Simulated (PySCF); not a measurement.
# From one method to the next for CdF, part 2 of 3

PySCF 2.14.0; each run moves one setting of the base script, with the edits that it forces.

## Step 5: Population analysis

Run 3 changes step after the SCF: mp2 → analyze.

Input file input.py:

```python
from pyscf import gto, scf

mol = gto.M(
    atom='Cd 0 0 0; F 0 0 1.78',
    basis='ano-rcc-vdzp',
    charge=0,
    spin=1,
    verbose=4,
)
mf = scf.UHF(mol)
mf = mf.sfx2c1e()
mf.kernel()
mf.analyze()
print('orbital energies (hartree):', [e[max(0, n-3):n+3].round(4) for e, n in zip(mf.mo_energy, mol.nelec)])
```

On the command line:

```
$ OMP_NUM_THREADS=1 python input.py
```

Standard output:

```text
PySCF version 2.14.0

[INPUT] verbose = 4
[INPUT] num. atoms = 2
[INPUT] num. electrons = 57
[INPUT] charge = 0
[INPUT] spin (= nelec alpha-beta = 2S) = 1
[INPUT] symmetry False subgroup None
[INPUT] Mole.unit = angstrom
[INPUT] Symbol           X                Y                Z      unit          X                Y                Z       unit  Magmom
[INPUT]  1 Cd     0.000000000000   0.000000000000   0.000000000000 AA    0.000000000000   0.000000000000   0.000000000000 Bohr   0.0
[INPUT]  2 F      0.000000000000   0.000000000000   1.780000000000 AA    0.000000000000   0.000000000000   3.363712501726 Bohr   0.0

nuclear repulsion = 128.429525346876
number of shells = 7
number of NR pGTOs = 246
number of NR cGTOs = 57
basis = ano-rcc-vdzp
ecp = {}

******** <class 'pyscf.x2c.sfx2c1e.sfX2C1eUHF'> ********
method = sfX2C1eUHF
initial guess = minao
damping factor = 0
level_shift factor = 0
DIIS = <class 'pyscf.scf.diis.CDIIS'>
diis_start_cycle = 1
diis_space = 8
diis_damp = 0
SCF conv_tol = 1e-09
SCF conv_tol_grad = None
SCF max_cycles = 50
direct_scf = True
direct_scf_tol = 1e-13
number electrons alpha = 29  beta = 28

******** <class 'pyscf.x2c.sfx2c1e.SpinFreeX2CHelper'> ********
approx = 1e
xuncontract = 1
Set gradient conv threshold to 3.16228e-05
init E= -5690.87073647708
[... the frontier-level lines of each cycle are left out ...]

cycle= 1 E= -5690.72268456982  delta_E= 0.148  |g|= 0.411  |ddm|=  1.3
cycle= 2 E= -5690.75978546727  delta_E= -0.0371  |g|= 0.343  |ddm|= 0.529
cycle= 3 E= -5690.80112365035  delta_E= -0.0413  |g|= 0.0287  |ddm|= 0.19
cycle= 4 E= -5690.80275719152  delta_E= -0.00163  |g|= 0.0105  |ddm|= 0.106
cycle= 5 E= -5690.80300008102  delta_E= -0.000243  |g|= 0.00409  |ddm|= 0.0464
cycle= 6 E= -5690.8030235401  delta_E= -2.35e-05  |g|= 0.00181  |ddm|= 0.0126
cycle= 7 E= -5690.80302758039  delta_E= -4.04e-06  |g|= 0.000768  |ddm|= 0.00434
cycle= 8 E= -5690.80302840912  delta_E= -8.29e-07  |g|= 0.000354  |ddm|= 0.00154
cycle= 9 E= -5690.80302864994  delta_E= -2.41e-07  |g|= 0.00015  |ddm|= 0.000966
cycle= 10 E= -5690.80302870048  delta_E= -5.05e-08  |g|= 5.18e-05  |ddm|= 0.00049
cycle= 11 E= -5690.80302870629  delta_E= -5.8e-09  |g|= 1.49e-05  |ddm|= 0.000174
cycle= 12 E= -5690.80302870662  delta_E= -3.34e-10  |g|= 5.52e-06  |ddm|= 3.56e-05
Extra cycle  E= -5690.80302870664  delta_E= -1.91e-11  |g|= 3.39e-06  |ddm|= 6.09e-06
converged SCF energy = -5690.80302870664  <S^2> = 0.7530814  2S+1 = 2.003079
**** SCF Summaries ****
Total Energy =                       -5690.803028706638543
Nuclear Repulsion Energy =             128.429525346876403
One-electron Energy =                -8103.322826361286388
Two-electron Energy =                 2284.090272307771102
Two-electron Coulomb Energy =         2447.787002345488418
DFT Exchange-Correlation Energy =     -163.696730037717316
**** MO energy ****
                             alpha | beta                alpha | beta
MO #1   energy= -986.556717247109  | -986.555285657346  occ= 1 | 1
MO #2   energy= -149.751190004212  | -149.750614497709  occ= 1 | 1
MO #3   energy= -134.190004917599  | -134.190607602736  occ= 1 | 1
MO #4   energy= -134.190004917571  | -134.190607602708  occ= 1 | 1
MO #5   energy= -134.188207128897  | -134.187723858328  occ= 1 | 1
MO #6   energy= -29.3444491750579  | -29.342055066088   occ= 1 | 1
MO #7   energy= -26.2081656470655  | -26.2040377336083  occ= 1 | 1
MO #8   energy= -24.1009488244808  | -24.0998331956306  occ= 1 | 1
MO #9   energy= -24.1009488244521  | -24.0998331956017  occ= 1 | 1
MO #10  energy= -24.0942836099101  | -24.0938892971684  occ= 1 | 1
MO #11  energy= -15.8829595269224  | -15.8828026018264  occ= 1 | 1
MO #12  energy= -15.8829595269192  | -15.8828026018231  occ= 1 | 1
MO #13  energy= -15.8773986119463  | -15.8784631445536  occ= 1 | 1
MO #14  energy= -15.8773986119414  | -15.8784631445487  occ= 1 | 1
MO #15  energy= -15.8754255986645  | -15.8756581763498  occ= 1 | 1
MO #16  energy= -4.78909325881633  | -4.78343071922526  occ= 1 | 1
MO #17  energy= -3.16484457351478  | -3.16298240025209  occ= 1 | 1
MO #18  energy= -3.16467719038268  | -3.16298240024806  occ= 1 | 1
MO #19  energy= -3.16467719037878  | -3.16200629212491  occ= 1 | 1
MO #20  energy= -1.49467335852835  | -1.48207754462934  occ= 1 | 1
MO #21  energy= -0.7994886661067   | -0.784357477299921 occ= 1 | 1
MO #22  energy= -0.78188087939494  | -0.77717702195271  occ= 1 | 1
MO #23  energy= -0.781880879384165 | -0.77717702194187  occ= 1 | 1
MO #24  energy= -0.771753335073356 | -0.767855463671087 occ= 1 | 1
MO #25  energy= -0.771753335071371 | -0.767855463669196 occ= 1 | 1
MO #26  energy= -0.557811107976772 | -0.548506234376523 occ= 1 | 1
MO #27  energy= -0.551269221945017 | -0.548506234357167 occ= 1 | 1
MO #28  energy= -0.551269221921735 | -0.529352928498665 occ= 1 | 1
MO #29  energy= -0.309198840554013 | 0.00751655162736675 occ= 1 | 0
MO #30  energy= 0.0487699499476702 | 0.0893595446719169 occ= 0 | 0
MO #31  energy= 0.0487699500185452 | 0.0893595447432418 occ= 0 | 0
MO #32  energy= 0.147218045157879  | 0.170833502228957  occ= 0 | 0
MO #33  energy= 0.445983682372133  | 0.494508125218482  occ= 0 | 0
MO #34  energy= 0.692773145328954  | 0.717109217268318  occ= 0 | 0
MO #35  energy= 0.692773145349379  | 0.717109217287366  occ= 0 | 0
MO #36  energy= 0.762226859973483  | 0.795196327335293  occ= 0 | 0
MO #37  energy= 0.869149375820053  | 0.873059745486018  occ= 0 | 0
MO #38  energy= 0.869149375853797  | 0.873059745519472  occ= 0 | 0
MO #39  energy= 0.998800716467869  | 1.00926893891653   occ= 0 | 0
MO #40  energy= 1.55692494820784   | 1.57356069989118   occ= 0 | 0
MO #41  energy= 1.55692494821036   | 1.57356069989392   occ= 0 | 0
MO #42  energy= 1.71081969394361   | 1.73709557541051   occ= 0 | 0
MO #43  energy= 1.71699010737889   | 1.73709557542335   occ= 0 | 0
MO #44  energy= 1.71699010739272   | 1.73830708307163   occ= 0 | 0
MO #45  energy= 2.01178704082228   | 2.02053375149894   occ= 0 | 0
MO #46  energy= 2.01178704089456   | 2.02053375157326   occ= 0 | 0
MO #47  energy= 2.03466945478156   | 2.04249331510853   occ= 0 | 0
MO #48  energy= 2.03466945481167   | 2.04249331513835   occ= 0 | 0
MO #49  energy= 2.04087208957431   | 2.04676534549126   occ= 0 | 0
MO #50  energy= 2.04087208958681   | 2.04676534550377   occ= 0 | 0
MO #51  energy= 2.11791105102803   | 2.12790490218281   occ= 0 | 0
MO #52  energy= 2.44290155438655   | 2.44878159712966   occ= 0 | 0
MO #53  energy= 2.93066826377542   | 2.93112541208034   occ= 0 | 0
MO #54  energy= 2.93066826379258   | 2.93112541209752   occ= 0 | 0
MO #55  energy= 3.32542416204514   | 3.33206983961022   occ= 0 | 0
MO #56  energy= 3.32542416209274   | 3.33206983965762   occ= 0 | 0
MO #57  energy= 4.00064520210384   | 4.00773708753738   occ= 0 | 0

To work with the spin densities directly, `use mulliken_meta_spin()` only printing them here.

 ** Mulliken spin pop alpha/beta on meta-lowdin orthogonal AOs **
 ** Mulliken Spin Density (per AO)  **
spin_pop of  0 Cd 1s        0.00000
spin_pop of  0 Cd 2s       -0.00000
spin_pop of  0 Cd 3s        0.00000
spin_pop of  0 Cd 4s        0.00000
spin_pop of  0 Cd 5s        0.77255
spin_pop of  0 Cd 6s        0.00021
spin_pop of  0 Cd 2px      -0.00000
spin_pop of  0 Cd 2py      -0.00000
spin_pop of  0 Cd 2pz      -0.00000
spin_pop of  0 Cd 3px      -0.00000
spin_pop of  0 Cd 3py      -0.00000
spin_pop of  0 Cd 3pz      -0.00000
spin_pop of  0 Cd 4px      -0.00000
spin_pop of  0 Cd 4py      -0.00000
spin_pop of  0 Cd 4pz       0.00003
spin_pop of  0 Cd 5px       0.00164
spin_pop of  0 Cd 5py       0.00164
spin_pop of  0 Cd 5pz       0.12504
spin_pop of  0 Cd 6px       0.00011
spin_pop of  0 Cd 6py       0.00011
spin_pop of  0 Cd 6pz      -0.00021
spin_pop of  0 Cd 3dxy     -0.00000
spin_pop of  0 Cd 3dyz     -0.00000
spin_pop of  0 Cd 3dz^2     0.00000
spin_pop of  0 Cd 3dxz     -0.00000
spin_pop of  0 Cd 3dx2-y2   -0.00000
spin_pop of  0 Cd 4dxy     -0.00002
spin_pop of  0 Cd 4dyz     -0.00083
spin_pop of  0 Cd 4dz^2     0.01255
spin_pop of  0 Cd 4dxz     -0.00083
spin_pop of  0 Cd 4dx2-y2   -0.00002
spin_pop of  0 Cd 5dxy      0.00002
spin_pop of  0 Cd 5dyz     -0.00011
spin_pop of  0 Cd 5dz^2     0.00192
spin_pop of  0 Cd 5dxz     -0.00011
spin_pop of  0 Cd 5dx2-y2    0.00002
spin_pop of  0 Cd 4f-3     -0.00000
spin_pop of  0 Cd 4f-2      0.00000
spin_pop of  0 Cd 4f-1      0.00001
spin_pop of  0 Cd 4f+0      0.00008
spin_pop of  0 Cd 4f+1      0.00001
spin_pop of  0 Cd 4f+2      0.00000
spin_pop of  0 Cd 4f+3      0.00000
spin_pop of  1 F 1s       -0.00000
spin_pop of  1 F 2s        0.01913
spin_pop of  1 F 3s        0.01585
spin_pop of  1 F 2px      -0.00098
spin_pop of  1 F 2py      -0.00098
spin_pop of  1 F 2pz       0.05030
spin_pop of  1 F 3px       0.00010
spin_pop of  1 F 3py       0.00010
spin_pop of  1 F 3pz       0.00242
spin_pop of  1 F 3dxy      0.00000
spin_pop of  1 F 3dyz      0.00005
spin_pop of  1 F 3dz^2     0.00012
spin_pop of  1 F 3dxz      0.00005
spin_pop of  1 F 3dx2-y2    0.00000
 ** Mulliken Spin Density (per atom)  **
spin density of  0 Cd =      0.91382
spin density of  1 F =      0.08618
 ** Mulliken pop alpha/beta on meta-lowdin orthogonal AOs **
 ** Mulliken pop       alpha | beta **
pop of  0 Cd 1s        1.00000 | 1.00000
pop of  0 Cd 2s        1.00000 | 1.00000
pop of  0 Cd 3s        1.00000 | 1.00000
pop of  0 Cd 4s        1.00000 | 1.00000
pop of  0 Cd 5s        0.88036 | 0.10781
pop of  0 Cd 6s        0.00388 | 0.00367
pop of  0 Cd 2px       1.00000 | 1.00000
pop of  0 Cd 2py       1.00000 | 1.00000
pop of  0 Cd 2pz       1.00000 | 1.00000
pop of  0 Cd 3px       1.00000 | 1.00000
pop of  0 Cd 3py       1.00000 | 1.00000
pop of  0 Cd 3pz       1.00000 | 1.00000
pop of  0 Cd 4px       0.99999 | 1.00000
pop of  0 Cd 4py       0.99999 | 1.00000
pop of  0 Cd 4pz       0.99998 | 0.99994
pop of  0 Cd 5px       0.00295 | 0.00130
pop of  0 Cd 5py       0.00295 | 0.00130
pop of  0 Cd 5pz       0.13087 | 0.00583
pop of  0 Cd 6px       0.00053 | 0.00042
pop of  0 Cd 6py       0.00053 | 0.00042
pop of  0 Cd 6pz       0.00219 | 0.00240
pop of  0 Cd 3dxy      1.00000 | 1.00000
pop of  0 Cd 3dyz      1.00000 | 1.00000
pop of  0 Cd 3dz^2     1.00000 | 1.00000
pop of  0 Cd 3dxz      1.00000 | 1.00000
pop of  0 Cd 3dx2-y2    1.00000 | 1.00000
pop of  0 Cd 4dxy      0.99997 | 1.00000
pop of  0 Cd 4dyz      0.99870 | 0.99953
pop of  0 Cd 4dz^2     0.98888 | 0.97633
pop of  0 Cd 4dxz      0.99870 | 0.99953
pop of  0 Cd 4dx2-y2    0.99997 | 1.00000
pop of  0 Cd 5dxy      0.00002 | 0.00000
pop of  0 Cd 5dyz      0.00027 | 0.00038
pop of  0 Cd 5dz^2     0.00197 | 0.00004
pop of  0 Cd 5dxz      0.00027 | 0.00038
pop of  0 Cd 5dx2-y2    0.00002 | 0.00000
pop of  0 Cd 4f-3      0.00000 | 0.00000
pop of  0 Cd 4f-2      0.00000 | 0.00000
pop of  0 Cd 4f-1      0.00034 | 0.00032
pop of  0 Cd 4f+0      0.00040 | 0.00032
pop of  0 Cd 4f+1      0.00034 | 0.00032
pop of  0 Cd 4f+2      0.00000 | 0.00000
pop of  0 Cd 4f+3      0.00000 | 0.00000
pop of  1 F 1s        1.00000 | 1.00000
pop of  1 F 2s        0.99243 | 0.97330
pop of  1 F 3s        0.01702 | 0.00117
pop of  1 F 2px       0.99193 | 0.99291
pop of  1 F 2py       0.99193 | 0.99291
pop of  1 F 2pz       0.97390 | 0.92359
pop of  1 F 3px       0.00482 | 0.00472
pop of  1 F 3py       0.00482 | 0.00472
pop of  1 F 3pz       0.00720 | 0.00478
pop of  1 F 3dxy      0.00000 | 0.00000
pop of  1 F 3dyz      0.00048 | 0.00043
pop of  1 F 3dz^2     0.00093 | 0.00081
pop of  1 F 3dxz      0.00048 | 0.00043
pop of  1 F 3dx2-y2    0.00000 | 0.00000
In total            29.00000 | 28.00000
 ** Mulliken atomic charges   ( Nelec_alpha | Nelec_beta ) **
charge of  0Cd =      0.88572  (    24.01405     23.10023 )
charge of  1F =     -0.88572  (     4.98595      4.89977 )
Dipole moment(X, Y, Z, Debye):  0.00000,  0.00000, -3.09681
orbital energies (hartree): [array([-0.5513, -0.5513, -0.3092,  0.0488,  0.0488,  0.1472]), array([-0.5485, -0.5485, -0.5294,  0.0075,  0.0894,  0.0894])]
```

Run time: 7.9 s. Hardware: 1 thread of Arm Neoverse V1, shared host.

Result: E(SCF) = -5690.803029 Eh (no change), 12 cycles, ⟨S²⟩ = 0.753, μ = 3.10 D.

## Step 6: Stability test

Run 4 changes step after the SCF: mp2 → stability.

Input file input.py:

```python
from pyscf import gto, scf

mol = gto.M(
    atom='Cd 0 0 0; F 0 0 1.78',
    basis='ano-rcc-vdzp',
    charge=0,
    spin=1,
    verbose=4,
)
mf = scf.UHF(mol)
mf = mf.sfx2c1e()
mf.kernel()
mf.stability(internal=True, external=True)
mf.dip_moment()
print('orbital energies (hartree):', [e[max(0, n-3):n+3].round(4) for e, n in zip(mf.mo_energy, mol.nelec)])
```

On the command line:

```
$ OMP_NUM_THREADS=1 python input.py
```

Standard output:

```text
PySCF version 2.14.0

[INPUT] verbose = 4
[INPUT] num. atoms = 2
[INPUT] num. electrons = 57
[INPUT] charge = 0
[INPUT] spin (= nelec alpha-beta = 2S) = 1
[INPUT] symmetry False subgroup None
[INPUT] Mole.unit = angstrom
[INPUT] Symbol           X                Y                Z      unit          X                Y                Z       unit  Magmom
[INPUT]  1 Cd     0.000000000000   0.000000000000   0.000000000000 AA    0.000000000000   0.000000000000   0.000000000000 Bohr   0.0
[INPUT]  2 F      0.000000000000   0.000000000000   1.780000000000 AA    0.000000000000   0.000000000000   3.363712501726 Bohr   0.0

nuclear repulsion = 128.429525346876
number of shells = 7
number of NR pGTOs = 246
number of NR cGTOs = 57
basis = ano-rcc-vdzp
ecp = {}

******** <class 'pyscf.x2c.sfx2c1e.sfX2C1eUHF'> ********
method = sfX2C1eUHF
initial guess = minao
damping factor = 0
level_shift factor = 0
DIIS = <class 'pyscf.scf.diis.CDIIS'>
diis_start_cycle = 1
diis_space = 8
diis_damp = 0
SCF conv_tol = 1e-09
SCF conv_tol_grad = None
SCF max_cycles = 50
direct_scf = True
direct_scf_tol = 1e-13
number electrons alpha = 29  beta = 28

******** <class 'pyscf.x2c.sfx2c1e.SpinFreeX2CHelper'> ********
approx = 1e
xuncontract = 1
Set gradient conv threshold to 3.16228e-05
init E= -5690.87073647708
[... the frontier-level lines of each cycle are left out ...]

cycle= 1 E= -5690.72268456982  delta_E= 0.148  |g|= 0.411  |ddm|=  1.3
cycle= 2 E= -5690.75978546727  delta_E= -0.0371  |g|= 0.343  |ddm|= 0.529
cycle= 3 E= -5690.80112365035  delta_E= -0.0413  |g|= 0.0287  |ddm|= 0.19
cycle= 4 E= -5690.80275719152  delta_E= -0.00163  |g|= 0.0105  |ddm|= 0.106
cycle= 5 E= -5690.80300008102  delta_E= -0.000243  |g|= 0.00409  |ddm|= 0.0464
cycle= 6 E= -5690.8030235401  delta_E= -2.35e-05  |g|= 0.00181  |ddm|= 0.0126
cycle= 7 E= -5690.80302758039  delta_E= -4.04e-06  |g|= 0.000768  |ddm|= 0.00434
cycle= 8 E= -5690.80302840912  delta_E= -8.29e-07  |g|= 0.000354  |ddm|= 0.00154
cycle= 9 E= -5690.80302864994  delta_E= -2.41e-07  |g|= 0.00015  |ddm|= 0.000966
cycle= 10 E= -5690.80302870048  delta_E= -5.05e-08  |g|= 5.18e-05  |ddm|= 0.00049
cycle= 11 E= -5690.80302870629  delta_E= -5.8e-09  |g|= 1.49e-05  |ddm|= 0.000174
cycle= 12 E= -5690.80302870662  delta_E= -3.34e-10  |g|= 5.52e-06  |ddm|= 3.56e-05
Extra cycle  E= -5690.80302870664  delta_E= -1.91e-11  |g|= 3.39e-06  |ddm|= 6.09e-06
converged SCF energy = -5690.80302870664  <S^2> = 0.7530814  2S+1 = 2.003079
uhf_internal: lowest eigs of H = [0.26605848 0.26606234 0.45156528]
<class 'pyscf.x2c.sfx2c1e.sfX2C1eUHF'> wavefunction is stable in the internal stability analysis
uhf_real2complex: lowest eigs of H = [0.1542115  0.15421244 0.26327524]
<class 'pyscf.x2c.sfx2c1e.sfX2C1eUHF'> wavefunction is stable in the real -> complex stability analysis
uhf_external: lowest eigs of H = [3.05899879e-06 1.50344158e-01 1.50346231e-01]
<class 'pyscf.x2c.sfx2c1e.sfX2C1eUHF'> wavefunction is stable in the UHF/UKS -> GHF/GKS stability analysis
Dipole moment(X, Y, Z, Debye):  0.00000,  0.00000, -3.09681
orbital energies (hartree): [array([-0.5513, -0.5513, -0.3092,  0.0488,  0.0488,  0.1472]), array([-0.5485, -0.5485, -0.5294,  0.0075,  0.0894,  0.0894])]
```

Wall time 9.6 s (1 thread of Arm Neoverse V1, shared host).

This run: E(SCF) = -5690.803029 Eh (no change), 12 cycles, ⟨S²⟩ = 0.753, μ = 3.10 D, internal stable; real -> complex stable; UHF/UKS -> GHF/GKS stable.

## Step 7: ROHF

Run 5 changes SCF type: UHF → ROHF.

Input file input.py:

```python
from pyscf import gto, scf, mp

mol = gto.M(
    atom='Cd 0 0 0; F 0 0 1.78',
    basis='ano-rcc-vdzp',
    charge=0,
    spin=1,
    verbose=4,
)
mf = scf.ROHF(mol)
mf = mf.sfx2c1e()
mf.kernel()
mp.MP2(mf).kernel()
mf.dip_moment()
print('orbital energies (hartree):', mf.mo_energy[..., max(0, mol.nelec[1]-3):mol.nelec[0]+3].round(4))
```

On the command line:

```
$ OMP_NUM_THREADS=1 python input.py
```

Standard output:

```text
PySCF version 2.14.0

[INPUT] verbose = 4
[INPUT] num. atoms = 2
[INPUT] num. electrons = 57
[INPUT] charge = 0
[INPUT] spin (= nelec alpha-beta = 2S) = 1
[INPUT] symmetry False subgroup None
[INPUT] Mole.unit = angstrom
[INPUT] Symbol           X                Y                Z      unit          X                Y                Z       unit  Magmom
[INPUT]  1 Cd     0.000000000000   0.000000000000   0.000000000000 AA    0.000000000000   0.000000000000   0.000000000000 Bohr   0.0
[INPUT]  2 F      0.000000000000   0.000000000000   1.780000000000 AA    0.000000000000   0.000000000000   3.363712501726 Bohr   0.0

nuclear repulsion = 128.429525346876
number of shells = 7
number of NR pGTOs = 246
number of NR cGTOs = 57
basis = ano-rcc-vdzp
ecp = {}

******** <class 'pyscf.x2c.sfx2c1e.sfX2C1eROHF'> ********
method = sfX2C1eROHF
initial guess = minao
damping factor = 0
level_shift factor = 0
DIIS = <class 'pyscf.scf.diis.CDIIS'>
diis_start_cycle = 1
diis_space = 8
diis_damp = 0
SCF conv_tol = 1e-09
SCF conv_tol_grad = None
SCF max_cycles = 50
direct_scf = True
direct_scf_tol = 1e-13
num. doubly occ = 28  num. singly occ = 1

******** <class 'pyscf.x2c.sfx2c1e.SpinFreeX2CHelper'> ********
approx = 1e
xuncontract = 1
Set gradient conv threshold to 3.16228e-05
init E= -5690.87073647708
  HOMO = -0.196691812624949  LUMO = 0.0800234450748288  gap/eV = 7.52981
cycle= 1 E= -5690.72268456982  delta_E= 0.148  |g|= 0.564  |ddm|=  1.3
  HOMO = -0.15596949219196  LUMO = 0.0650653643165493  gap/eV = 6.01466
cycle= 2 E= -5690.75086249679  delta_E= -0.0282  |g|= 0.512  |ddm|= 0.638
  HOMO = -0.151808893699052  LUMO = 0.0666353684083474  gap/eV = 5.94417
cycle= 3 E= -5690.80097947027  delta_E= -0.0501  |g|= 0.0297  |ddm|= 0.232
  HOMO = -0.146712630615212  LUMO = 0.0693360616245109  gap/eV = 5.87898
cycle= 4 E= -5690.80197253808  delta_E= -0.000993  |g|= 0.00912  |ddm|= 0.0824
  HOMO = -0.146707136102939  LUMO = 0.0689950966228842  gap/eV = 5.86956
cycle= 5 E= -5690.80202364837  delta_E= -5.11e-05  |g|= 0.00367  |ddm|= 0.0182
  HOMO = -0.146441961048472  LUMO = 0.0690462305004088  gap/eV = 5.86373
cycle= 6 E= -5690.80202642208  delta_E= -2.77e-06  |g|= 0.000916  |ddm|= 0.00239
  HOMO = -0.146481226384537  LUMO = 0.06904176011639  gap/eV = 5.86468
cycle= 7 E= -5690.80202673031  delta_E= -3.08e-07  |g|= 0.0002  |ddm|= 0.000826
  HOMO = -0.146508321398301  LUMO = 0.0690470731236882  gap/eV = 5.86556
cycle= 8 E= -5690.80202675366  delta_E= -2.33e-08  |g|= 6.36e-05  |ddm|= 0.000235
  HOMO = -0.146505027143149  LUMO = 0.069047627140857  gap/eV = 5.86549
cycle= 9 E= -5690.80202675553  delta_E= -1.87e-09  |g|= 1.6e-05  |ddm|= 6.73e-05
  HOMO = -0.146506024862846  LUMO = 0.0690472623874259  gap/eV = 5.86550
cycle= 10 E= -5690.80202675569  delta_E= -1.56e-10  |g|= 4.12e-06  |ddm|= 2.33e-05
  HOMO = -0.146506337575893  LUMO = 0.0690471243323126  gap/eV = 5.86551
Extra cycle  E= -5690.8020267557  delta_E= -1.46e-11  |g|= 1.95e-06  |ddm|= 6.08e-06
converged SCF energy = -5690.8020267557

WARN: RMP2 method does not support ROHF method. ROHF object is converted to UHF object and UMP2 method is called.

******** <class 'pyscf.mp.ump2.UMP2'> ********
nocc = (np.int64(29), np.int64(28)), nmo = (57, 57)
E(UMP2) = -5691.43243690965  E_corr = -0.63041015394708
E(SCS-UMP2) = -5691.3701581639  E_corr = -0.568131408198447
E_corr(same-spin) = -0.217339357543904
E_corr(oppo-spin) = -0.413070796403177
Dipole moment(X, Y, Z, Debye):  0.00000,  0.00000, -3.09972
orbital energies (hartree): [-0.5493 -0.5493 -0.5436 -0.1465  0.069   0.069   0.1584]
```

It took 8.1 s on 1 thread of Arm Neoverse V1, shared host.

This run: E(SCF) = -5690.802027 Eh (+0.0273 eV from the base), 10 cycles, E(MP2) − E(SCF) = -0.63041 Eh, μ = 3.10 D (of the SCF density).

On these ROHF orbitals the MP2 class gives a UMP2 expression without the singles term, not ROMP2.

[end of part 2 of 3]
